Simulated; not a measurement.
**InGa7As8: lattice vibrations and screening**

This session takes InGa7As8 and sets out to find the equilibrium cell, tighten the relaxation for response calculations and get the zone-centre modes.

Computed with an electronic-structure code (DFT PBEsol, scalar-relativistic, plane waves, PAW, unless a step's input says otherwise).

## 1. Starting point

It takes space group P3m1 (No. 156, trigonal). Conventional cell: a = 8.066 Å, b = 8.066 Å, c = 6.651 Å, α = 90.00°, β = 90.00°, γ = 120.00°. In (site symmetry 3m) has 4 As at 2.47 to 2.49 Å as nearest neighbours. Ga (site symmetry m) has 4 As at 2.47 to 2.49 Å as nearest neighbours. Around Ga (site symmetry 3m) lie 4 As at 2.47 to 2.49 Å. Around As (site symmetry 3m) lie 3 Ga at 2.47 Å and 1 In at 2.49 Å. As (site symmetry m) is surrounded by 4 Ga at 2.47 to 2.49 Å. As (site symmetry m) has 3 Ga at 2.47 to 2.49 Å and 1 In at 2.47 Å as nearest neighbours. Around As (site symmetry 3m) lie 4 Ga at 2.47 to 2.49 Å.

Coordinates:

```
CELL_PARAMETERS angstrom
0.00000 0.00000 -6.65073
4.03277 6.98497 0.00000
4.03277 -6.98497 0.00000
ATOMIC_POSITIONS crystal
In 0.00002 0.16667 0.33333
Ga 0.00002 0.16667 0.83333
Ga 0.00002 0.66667 0.33333
Ga 0.00002 0.66667 0.83333
Ga 0.50002 0.33333 0.66667
Ga 0.50002 0.33333 0.16667
Ga 0.50002 0.83333 0.66667
Ga 0.50002 0.83333 0.16667
As 0.62598 0.16667 0.33333
As 0.62598 0.16667 0.83333
As 0.62598 0.66667 0.33333
As 0.62598 0.66667 0.83333
As 0.12598 0.33333 0.66667
As 0.12598 0.33333 0.16667
As 0.12598 0.83333 0.66667
As 0.12598 0.83333 0.16667
```

## 2. Quick check of gap, pressure and forces

input.yaml

```yaml
crystal:
  lattice:
    - [0.0, 0.0, -6.65072993]
    - [4.03277424, 6.98496988, 0.0]
    - [4.03277424, -6.98496988, 0.0]
  atoms:
    - { symbol: In, position: [1.59e-05, 0.16666666, 0.33333333] }
    - { symbol: Ga, position: [1.59e-05, 0.16666666, 0.83333333] }
    - { symbol: Ga, position: [1.59e-05, 0.66666666, 0.33333333] }
    - { symbol: Ga, position: [1.59e-05, 0.66666666, 0.83333333] }
    - { symbol: Ga, position: [0.5000159, 0.33333334, 0.66666667] }
    - { symbol: Ga, position: [0.5000159, 0.33333334, 0.16666667] }
    - { symbol: Ga, position: [0.5000159, 0.83333334, 0.66666667] }
    - { symbol: Ga, position: [0.5000159, 0.83333334, 0.16666667] }
    - { symbol: As, position: [0.6259841, 0.16666666, 0.33333333] }
    - { symbol: As, position: [0.6259841, 0.16666666, 0.83333333] }
    - { symbol: As, position: [0.6259841, 0.66666666, 0.33333333] }
    - { symbol: As, position: [0.6259841, 0.66666666, 0.83333333] }
    - { symbol: As, position: [0.1259841, 0.33333334, 0.66666667] }
    - { symbol: As, position: [0.1259841, 0.33333334, 0.16666667] }
    - { symbol: As, position: [0.1259841, 0.83333334, 0.66666667] }
    - { symbol: As, position: [0.1259841, 0.83333334, 0.16666667] }
basis:
  ecutwfc: 420
kpoints:
  mp_grid: { grid: [4, 3, 3] }
hamiltonian:
  xc: pbesol
scf:
  occupations: { method: gaussian, width: 0.1 }
output:
  forces: true
  stress: true
  eigenvalues: true
```

On the command line:

```bash
dft run input.yaml --threads 4 --pin off --max-ram 10240MiB --backend cpu --events-out ev --progress --plain --runs-dir out
```

What it wrote, cut to the lines that bear on the results:

```text
[...]
SCF converged after 8 iterations
Free energy (F): -70236.107103 eV
[...]
E sigma→0 (E₀):  -70236.106408 eV
Entropy (-TS):   -0.001390 eV (-0.087 meV/atom)
Fermi energy:    8.111202 eV
[...]
--- Forces (eV/Å), atoms counted from 1 ---
  atom   1  In     0.00000000    -0.00000000     0.05659826
  atom   2  Ga     0.05990013     0.03458336    -0.03910768
  atom   3  Ga    -0.05990013     0.03458336    -0.03910768
  atom   4  Ga    -0.00000000    -0.06916672    -0.03910768
  atom   5  Ga     0.01519921    -0.00877527     0.04983223
  atom   6  Ga     0.00000000     0.01755054     0.04983223
  atom   7  Ga    -0.00000000     0.00000000    -0.00255101
  atom   8  Ga    -0.01519921    -0.00877527     0.04983223
[...]
--- Stress (GPa, compression-positive) ---
        0.177862       0.000000       0.000000
        0.000000       0.177862       0.000000
        0.000000       0.000000      -0.143057
  P = ⅓ Tr σ = 0.0709 GPa (0.709 kbar)
--- Band table (eV; the first three rows and the last of 10) ---
[...]
```

Run time: 11 s. Hardware: 4 threads of Intel Xeon Platinum 8259CL at 2.50GHz (Skylake/Cascade Lake), shared host; peak memory 1.4 GiB.

From the probe: pressure 0.1 GPa, largest force 1.49 eV/Å, gap on this mesh 0.21 eV. With stress or forces this large, a rough relaxation on a coarse mesh goes ahead of the careful one.

## 3. Coarse relaxation

input.yaml: that of step 2 with these lines changed.

```diff
@@ -34 +34,6 @@
   eigenvalues: true
+relax:
+  adjacent_minimum: "off"
+  f_tol: 0.05
+  max_steps: 80
+  cell: { stress_tol: 0.5 }
```

On the command line:

```bash
dft run input.yaml --threads 4 --pin off --max-ram 10240MiB --backend cpu --events-out ev --progress --plain --runs-dir out
```

What it wrote:

```text
Warning: RAYON_NUM_THREADS=4 ignored (pool sized by the plan → 4); use --threads N
Engine: dft, x86_64-unknown-linux-gnu
Pseudopotentials: kind: paw
Pseudopotential: In, paw, valence charge 13, recommended cutoff 420 eV (normal), In.paw
Pseudopotential: Ga, paw, valence charge 13, recommended cutoff 420 eV (normal), Ga.paw
Pseudopotential: As, paw, valence charge 15, recommended cutoff 420 eV (normal), As.paw
Functional definition: PBEsol
  exchange = pbesol_x
  correlation = pbesol_c
Crystal: 16 atoms, lattice volume = 374.686 Å³
Basis set: ecut = 420 eV, 7289 PW (Γ), exchange–correlation on 90×108×108 points (8 copies of the dense FFT grid, shifted against one another)
Bands: 135, of which v1, the nominal top of the filled ones, is band 112 counted from 1 (111 counted from 0)
Symmetry: 6 space group operations
Space group: P3m1 (ITA 156), of the structure as read, at distance tolerance 7.2e-5 Å
k-points: 10 of 36 (time reversal used)
Non-local potential: In, projectors of the file, l = 0: 2, l = 1: 2, l = 2: 2, l = 3: 2
Non-local potential: Ga, projectors of the file, l = 0: 2, l = 1: 2, l = 2: 3, l = 3: 1
Non-local potential: As, projectors of the file, l = 0: 2, l = 1: 2, l = 2: 3, l = 3: 1
PAW form: soft (Blöchl's): semilocal exchange-correlation on the pseudo side does not see the compensation charge
PAW frozen core: In, regenerated for the run's functional, and the local potential with it (the file was generated under x = pbe(κ = 0.804, μ = 0.2195149727645171), c = pbe(β = 0.06672455060314922))
PAW frozen core: Ga, regenerated for the run's functional, and the local potential with it (the file was generated under x = pbe(κ = 0.804, μ = 0.2195149727645171), c = pbe(β = 0.06672455060314922))
PAW frozen core: As, regenerated for the run's functional, and the local potential with it (the file was generated under x = pbe(κ = 0.804, μ = 0.2195149727645171), c = pbe(β = 0.06672455060314922))
PAW one-centre angular grid: In, 590 points (default); XC on 64 Gauss nodes
PAW one-centre angular grid: Ga, 590 points (default); XC on 64 Gauss nodes
PAW one-centre angular grid: As, 590 points (default); XC on 64 Gauss nodes
Initial density: superposition of atomic densities (neutral atoms: chi_scale 0, normalization atom), corrected by the library's trained network
Initial wavefunctions: pseudopotential atomic-orbital guess
Functional: x = pbesol(κ = 0.804, μ = 0.12345679012345678), c = pbesol(β = 0.046)
SCF iter   1: F=—  HF=-70236.133281 eV  |F-HF|=—  |Δ(HF+E_count)|=         —  Δρ=2.94e-3  dr2=5.02e-2  ethr=1.77e-3  ⟨swp⟩=5.6  Hψ=4812  notcnv=0  defer=9
preconditioner: auto → Resta (q_TF=auto, 2.504 Å⁻¹)  ε∞=3.6  [insulator: Δε(μ)=0.204 eV  Ē_g=14.304 eV  σ=0.100 eV  W_gap=0.84  n_scr=94 (ndim 8)  ℏωp=23.0 eV  f_vac=0.086  D(μ)=0.31/eV (n_scr^D=0)  ε∞_Penn≈3.6]
SCF iter   2: F=—  HF=-70236.108916 eV  |F-HF|=—  |Δ(HF+E_count)|=   2.44e-2  Δρ=1.48e-3  dr2=1.18e-2  ethr=2.24e-5  ⟨swp⟩=3.0  Hψ=2688  notcnv=0  defer=11
SCF iter   3: F=—  HF=-70236.107085 eV  |F-HF|=—  |Δ(HF+E_count)|=   1.83e-3  Δρ=4.99e-4  dr2=1.31e-3  ethr=5.26e-6  ⟨swp⟩=2.0  Hψ=1912  notcnv=0  defer=11
SCF iter   4: F=—  HF=-70236.107038 eV  |F-HF|=—  |Δ(HF+E_count)|=   4.64e-5  Δρ=2.37e-4  dr2=3.14e-4  ethr=5.86e-7  ⟨swp⟩=2.0  Hψ=1912  notcnv=0  defer=11
SCF iter   5: F=—  HF=-70236.107002 eV  |F-HF|=—  |Δ(HF+E_count)|=   3.62e-5  Δρ=1.04e-4  dr2=4.67e-5  ethr=1.40e-7  ⟨swp⟩=2.0  Hψ=1912  notcnv=0  defer=11
SCF iter   6: F=—  HF=-70236.107100 eV  |F-HF|=—  |Δ(HF+E_count)|=   9.81e-5  Δρ=1.93e-5  dr2=1.50e-6  ethr=2.09e-8  ⟨swp⟩=2.0  Hψ=1513  notcnv=0  defer=11
SCF iter   7: F=—  HF=-70236.107103 eV  |F-HF|=—  |Δ(HF+E_count)|=   2.72e-6  Δρ=6.76e-6  dr2=2.08e-7  ethr=6.71e-10  ⟨swp⟩=2.0  Hψ=2303  notcnv=0  defer=11
SCF iter   8: F=-70236.107103 eV  HF=-70236.107103 eV  |F-HF|=1.48e-8  |Δ(HF+E_count)|=   3.40e-7  Δρ=2.05e-6  dr2=2.22e-8  ethr=4.46e-11  ⟨swp⟩=10.0  Hψ=6739  notcnv=0
SCF 1 converged in 8 iterations: F = -70236.107103 eV  dr2 = 2.22e-8
relax step   1: F+E_penalty+E_count = -70236.10710311 eV  Δ(F+E_penalty+E_count) = +0.000e0 eV  max|allowed force component| = 1.435e0 eV/Å  Δτ_max = 0.0000 Å  P = +0.071 GPa  Ω = 374.686 Å³  (8 SCF iters, dr2 threshold 1.00e-7 eV, accepted)
[... 13 lines left out ...]
relax step   2: F+E_penalty+E_count = -70236.40215907 eV  Δ(F+E_penalty+E_count) = -2.951e-1 eV  max|allowed force component| = 3.323e-1 eV/Å  Δτ_max = 0.1752 Å  P = -0.442 GPa  Ω = 375.079 Å³  energy of the carried Pulay correction = -7.442e-5 eV  (7 SCF iters, dr2 threshold 1.60e-6 eV, accepted)
[... 9 lines left out ...]
relax step   3: F+E_penalty+E_count = -70236.43292510 eV  Δ(F+E_penalty+E_count) = -3.077e-2 eV  max|allowed force component| = 5.546e-2 eV/Å  Δτ_max = 0.0285 Å  P = -0.140 GPa  Ω = 373.447 Å³  energy of the carried Pulay correction = +2.355e-4 eV  (5 SCF iters, dr2 threshold 1.60e-6 eV, accepted)
[... 9 lines left out ...]
relax step   4: F+E_penalty+E_count = -70236.43428027 eV  Δ(F+E_penalty+E_count) = -1.355e-3 eV  max|allowed force component| = 5.426e-3 eV/Å  Δτ_max = 0.0058 Å  P = -0.006 GPa  Ω = 372.740 Å³  energy of the carried Pulay correction = +3.703e-4 eV  (5 SCF iters, dr2 threshold 1.92e-7 eV, accepted)
[... 8 lines left out ...]
relax step   5: F+E_penalty+E_count = -70236.43393963 eV  Δ(F+E_penalty+E_count) = +3.406e-4 eV  max|allowed force component| = 5.416e-3 eV/Å  Δτ_max = 0.0000 Å  P = -0.006 GPa  Ω = 372.740 Å³  stress off target by 1.83e-2 GPa  SCF on the basis re-selected at this cell (its energy is not comparable with the rows above)  (3 SCF iters)
basis re-selected at this cell: Δ(F+E_penalty+E_count) = +3.406e-4 eV, ΔP = -0.000 GPa vs the last step (what re-selecting the basis moved, of the pressure what is left beyond the Pulay correction that the steps carried, after the strain that the cell walked since its last selection, with what the two solves' SCF thresholds leave and, on support functions, any second-order correction that the steps lacked; it is no measure of the basis error at this ecutwfc). This SCF's stress stands 1.83e-2 GPa from its target on what of the cell is left free (relax.cell.stress_tol is 5.00e-1 GPa) and its largest allowed force component is 5.42e-3 eV/Å (relax.f_tol is 5.00e-2 eV/Å): within both
SCF converged after 3 iterations
Free energy (F): -70236.433940 eV
Harris-Foulkes:  -70236.433940 eV  (|F-HF|=1.08e-8)
Internal energy: -70236.432592 eV  (E = F + TS)
E sigma→0 (E₀):  -70236.433266 eV
Entropy (-TS):   -0.001348 eV (-0.084 meV/atom)
Fermi energy:    8.187666 eV
--- Per-component energies (eV) ---
  E_band       = -2538.173687
  E_kinetic    = 1882.639567
  E_local      = -30889.324209  (includes V_loc(G=0)·N_el)
  E_nonlocal   = -1994.781666
  E_hartree    = 15471.675934
  E_xc         = -1321.973093
  E_vxc        = -1140.127126  (∫ρ·V_xc dr)
  E_paw        = -32078.652070  (= ΣΔE_a)
  E_vpaw       = -1339.928162  (= ΣTr[D̂ρ^β])
  E_aug_tail   = -0.000805  (compensation charges beyond the density's cutoff)
  E_ewald      = -21320.024428
  E_core_change = 14.008177  (= ΣΔE_core)
  E_smearing   = -0.001348  (= −TS)
  E_closure    = -0.000000  (closes the sum)
  Σ components = -70236.433940   (vs F -70236.433940, Δ=0.00e0)
--- Forces (eV/Å), atoms counted from 1 ---
  atom   1  In     0.00000000    -0.00000000     0.00308512
  atom   2  Ga     0.00106654     0.00061577     0.00162539
  atom   3  Ga    -0.00106654     0.00061577     0.00162539
  atom   4  Ga     0.00000000    -0.00123154     0.00162539
  atom   5  Ga     0.00145555    -0.00084036    -0.00011164
  atom   6  Ga    -0.00000000     0.00168072    -0.00011164
  atom   7  Ga    -0.00000000     0.00000000     0.00541547
  atom   8  Ga    -0.00145555    -0.00084036    -0.00011164
  atom   9  As     0.00000000    -0.00000000     0.00039665
  atom  10  As    -0.00024196    -0.00013970    -0.00222114
  atom  11  As     0.00024196    -0.00013970    -0.00222114
  atom  12  As     0.00000000     0.00027939    -0.00222114
  atom  13  As    -0.00207364     0.00119722    -0.00175708
  atom  14  As    -0.00000000    -0.00239444    -0.00175708
  atom  15  As    -0.00000000     0.00000000    -0.00150775
  atom  16  As     0.00207364     0.00119722    -0.00175708
  max |Σ_I F_I| component: 3.92e-6 eV/Å
--- Stress (GPa, compression-positive) ---
       -0.018094      -0.000000      -0.000000
       -0.000000      -0.018094      -0.000000
       -0.000000      -0.000000       0.018287
  P = ⅓ Tr σ = -0.0060 GPa (-0.060 kbar)
--- Band table (eV; the first three rows and the last of 10) ---
  k-point 0: bands = ["-27.2487", "-27.2445", "-27.2445", "-27.2399", "-27.2393", "-27.2393", "-27.2365", "-27.2365", "-27.2365", "-27.2361", "-27.2361", "-27.2359", "-27.2356", "-27.2356", "-27.2282", "-27.2277", "-27.2277", "-27.2274", "-27.2274", "-27.2267", "-27.1614", "-27.1597", "-27.1597", "-27.1513", "-27.1513", "-27.0986", "-27.0983", "-27.0983", "-27.0933", "-27.0933", "-27.0929", "-27.0913", "-27.0906", "-27.0906", "-27.0830", "-27.0830", "-27.0816", "-27.0797", "-27.0790", "-27.0790", "-6.9408", "-6.9408", "-6.9329", "-6.9081", "-6.9040", "-6.9015", "-6.9015", "-6.8414", "-6.8414", "-6.8307", "-6.8193", "-6.8193", "-6.8165", "-6.8165", "-6.8154", "-6.8106", "-6.8007", "-6.8007", "-6.7971", "-6.7971", "-6.7892", "-6.7845", "-6.7845", "-6.7811", "-6.7731", "-6.7731", "-6.7647", "-6.7647", "-6.7599", "-6.7543", "-6.7540", "-6.7540", "-6.7405", "-6.7389", "-6.7389", "-6.3643", "-6.3643", "-6.3584", "-6.2218", "-6.2218", "-4.6604", "-3.0005", "-3.0005", "-2.9585", "-2.9218", "-2.2366", "-2.1955", "-2.1955", "1.1596", "1.1596", "1.3420", "1.5105", "2.2331", "2.2331", "2.4777", "3.9383", "3.9383", "4.0494", "5.3125", "5.3446", "5.3446", "5.6540", "5.6665", "5.6665", "6.7202", "6.7202", "6.8114", "6.9647", "6.9647", "7.8623", "8.0667", "8.0667", "8.2837", "8.6603", "9.2641", "9.3255", "9.3255", "10.2268", "10.2786", "10.2786", "11.5247", "11.5247", "11.7129", "11.7129", "11.8179", "11.8955", "12.4341", "12.6192", "12.6192", "13.4101", "13.4101", "13.4931", "13.4931", "13.6144", "14.0328"]
[... 3 lines left out ...]
--- Relaxed structure (4 steps of the walk, 4 accepted, 1 SCFs on fresh bases) ---
  F+E_penalty+E_count = -70236.43393963 eV   max|allowed force component| = 5.416e-3 eV/Å   (the final SCF, on the basis selected at the relaxed cell)
  cell:  # Å, volume = 372.7398 Å³
    - [4.392409081723389e-18, 1.6108985678602306e-32, -6.625887892692694]
    - [4.02981870222052, 6.979850737537216, -2.6634060296917085e-18]
    - [4.02981870222052, -6.979850737537216, -2.6634060296916708e-18]
  atoms:
    - { symbol: In, position: [-0.0017249829250152828, 0.16666666666666669, 0.3333333333333333] }
    - { symbol: Ga, position: [0.0003756054656915208, 0.16627775855653254, 0.8331388792782664] }
    - { symbol: Ga, position: [0.00037560546569152066, 0.6668611207217336, 0.3337222414434673] }
    - { symbol: Ga, position: [0.0003756054656915207, 0.6668611207217334, 0.8331388792782661] }
    - { symbol: Ga, position: [0.5004058521390116, 0.3355889669702863, 0.6711779339405728] }
    - { symbol: Ga, position: [0.5004058521390116, 0.33558896697028645, 0.16441103302971355] }
    - { symbol: Ga, position: [0.500351286119927, 0.8333333333333331, 0.6666666666666664] }
    - { symbol: Ga, position: [0.5004058521390116, 0.8288220660594271, 0.1644110330297135] }
    - { symbol: As, position: [0.604411703090603, 0.16666666666666669, 0.3333333333333333] }
    - { symbol: As, position: [0.6281328298908623, 0.16544323709365272, 0.8327216185468265] }
    - { symbol: As, position: [0.6281328298908623, 0.6672783814531735, 0.3345567629063471] }
    - { symbol: As, position: [0.6281328298908623, 0.6672783814531734, 0.8327216185468261] }
    - { symbol: As, position: [0.13046242976829214, 0.3407596770473401, 0.6815193540946803] }
    - { symbol: As, position: [0.13046242976829214, 0.3407596770473402, 0.1592403229526598] }
    - { symbol: As, position: [0.1268318419229128, 0.8333333333333331, 0.6666666666666664] }
    - { symbol: As, position: [0.13046242976829214, 0.8184806459053194, 0.15924032295265977] }
```

Wall time 64 s (4 threads of Intel Xeon Platinum 8259CL at 2.50GHz (Skylake/Cascade Lake), shared host); peak memory 1.5 GiB.

Relaxation path:

```csv
step,E - E(step 1) (eV/cell),largest force component (eV/Å),pressure (GPa),volume (Å³)
1,0.0000,1.4353,0.07,374.69
2,-0.2951,0.3323,-0.44,375.08
3,-0.3258,0.0555,-0.14,373.45
4,-0.3272,0.0054,-0.01,372.74
5,-0.3268,0.0054,-0.01,372.74
```

Step 1 is the start. Step 5 repeats the geometry before it on a plane-wave basis chosen anew for that cell, so its energy need not be comparable with the rows above.

|  | before | after | change |
| --- | --- | --- | --- |
| a (Å) | 6.651 | 6.626 | -0.4 % |
| b (Å) | 8.066 | 8.060 | -0.1 % |
| c (Å) | 8.066 | 8.060 | -0.1 % |
| volume (Å³/atom) | 23.42 | 23.30 | -0.5 % |
| shortest distance (Å) | 2.474 | 2.436 | -1.6 % |
| space group (0.01 Å) | P3m1 | P3m1 | same |

The run keeps the 6 symmetry operations of the start, so it could not have lowered the symmetry.

(Continued in part 2 of 4.)
